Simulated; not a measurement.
# Li3B: a trial structure relaxed, part 3 of 3

Where does Li3B go from the start given, anti-LaBr3 type (P6_3/m, No. 176)?

DFT PBE, scalar-relativistic, plane waves, PAW. Earlier steps stand in the parts before.

### Step 5. The same system, input altered

input.yaml

```yaml
crystal:
  lattice:
    - [6.1315706485, 0.0, 0.0]
    - [-3.0657853243, 5.3100959467, 0.0]
    - [0.0, 0.0, 3.4228559305]
  atoms:
    - { symbol: Li, position: [0.3914159786, 0.3090814984, 0.25] }
    - { symbol: Li, position: [0.0823344802, 0.3914159786, 0.75] }
    - { symbol: Li, position: [0.6909185016, 0.0823344802, 0.25] }
    - { symbol: Li, position: [0.6085840214, 0.6909185016, 0.75] }
    - { symbol: Li, position: [0.9176655198, 0.6085840214, 0.25] }
    - { symbol: Li, position: [0.3090814984, 0.9176655198, 0.75] }
    - { symbol: B, position: [0.3333333333, 0.6666666667, 0.25] }
    - { symbol: B, position: [0.6666666667, 0.3333333333, 0.75] }
basis:
  ecutwfc: 420
  ecutrho_ratio: 2
kpoints:
  mp_grid: { grid: [6, 6, 12] }
hamiltonian:
  xc: pbe
scf:
  occupations: { method: gaussian, width: 0.1 }
  max_iter: 75
output:
  forces: true
  eigenvalues: true
  stress: true
```

Launch:

```
$ dft run input.yaml --threads 1 --pin off --max-ram 2560MiB --backend cpu --events-out ev --progress --plain --runs-dir out
```

The program printed (excerpt; [...] marks lines left out):

```text
Warning: basis.ecutrho_ratio = 2 (ecutrho = 840 eV) is below the records' recommended 1680 eV
settings of this run that can trade accuracy for cost: basis.ecutrho_ratio < 4. Do not mix this run's numbers with those of runs without the same settings; the input reference describes each key
Warning: RAYON_NUM_THREADS=1 ignored (pool sized by the plan → 1); use --threads N
[...]
Pseudopotentials: kind: paw
Pseudopotential: Li, paw, valence charge 3, recommended cutoff 420 eV (normal), Li.paw
[...]
        0.000000       0.016146       0.000000
        0.000000       0.000000       0.034494
  P = ⅓ Tr σ = 0.0223 GPa (0.223 kbar)
--- Band table (eV; the first three rows and the last of 56) ---
  k-point 0: bands = ["-43.1409", "-43.1002", "-43.1002", "-43.0897", "-43.0897", "-43.0759", "-4.6567", "-3.4372", "0.4509", "0.4509", "1.7340", "1.7960", "1.7960", "3.4763", "4.8665", "6.6329", "6.6329", "8.9882", "9.7804", "9.7804"]
[...]
settings of this run that can trade accuracy for cost: basis.ecutrho_ratio < 4. Do not mix this run's numbers with those of runs without the same settings; the input reference describes each key
```

Run time: 8.4 s. Hardware: 1 thread of Arm Neoverse V2, shared host; peak memory 0.39 GiB.

### Step 6. A look at that input

This run ends as converged, with warnings (cutoff below recommended). Its log warns: «basis.ecutrho_ratio = 2 (ecutrho = 840 eV) is below the records' recommended 1680 eV»

The suspect setting: basis.ecutrho_ratio is 2. The risk: density grid too coarse. Here it did no harm, as the sound run's energy shows (within 1 meV an atom).

The way back: delete basis.ecutrho_ratio (the default then holds).

| run | ending | energy change | pressure (GPa) | gap (eV) | force (eV/Å) | cycles | time |
| --- | --- | --- | --- | --- | --- | --- | --- |
| step 4 | converged | 0 | 0.0 | 0.00 | 0.00 | - | 44 s |
| altered | converged | -0.1 meV/atom | 0.0 | 0.00 | 0.00 | 6 | 8.4 s |

Changing the numerical grids leaves the energy as it was (-0.1 meV/atom).

### Step 7. Results

This closing draws on all 3 parts. Changes of volume or cell count from the first structure of part 1.

Formation energies count from the elements, computed with the same settings in runs not shown here.

```
                          quantity                                                                       value
                              cell  a = 6.132 Å, b = 6.132 Å, c = 3.423 Å, α = 90.00°, β = 90.00°, γ = 120.00°
                       space group                                                            P6_3/m (No. 176)
                            volume                                                               13.93 Å³/atom
                   gap on the mesh                                                                none (metal)
formation energy from the elements                                                              +0.394 eV/atom
```

In words: The space group stayed P6_3/m, and from the first guess the volume went from 10.81 to 13.93 Å³/atom. The formation energy of +0.39 eV/atom is positive, so the elements lie lower than this structure; another structure of the compound can lie lower.
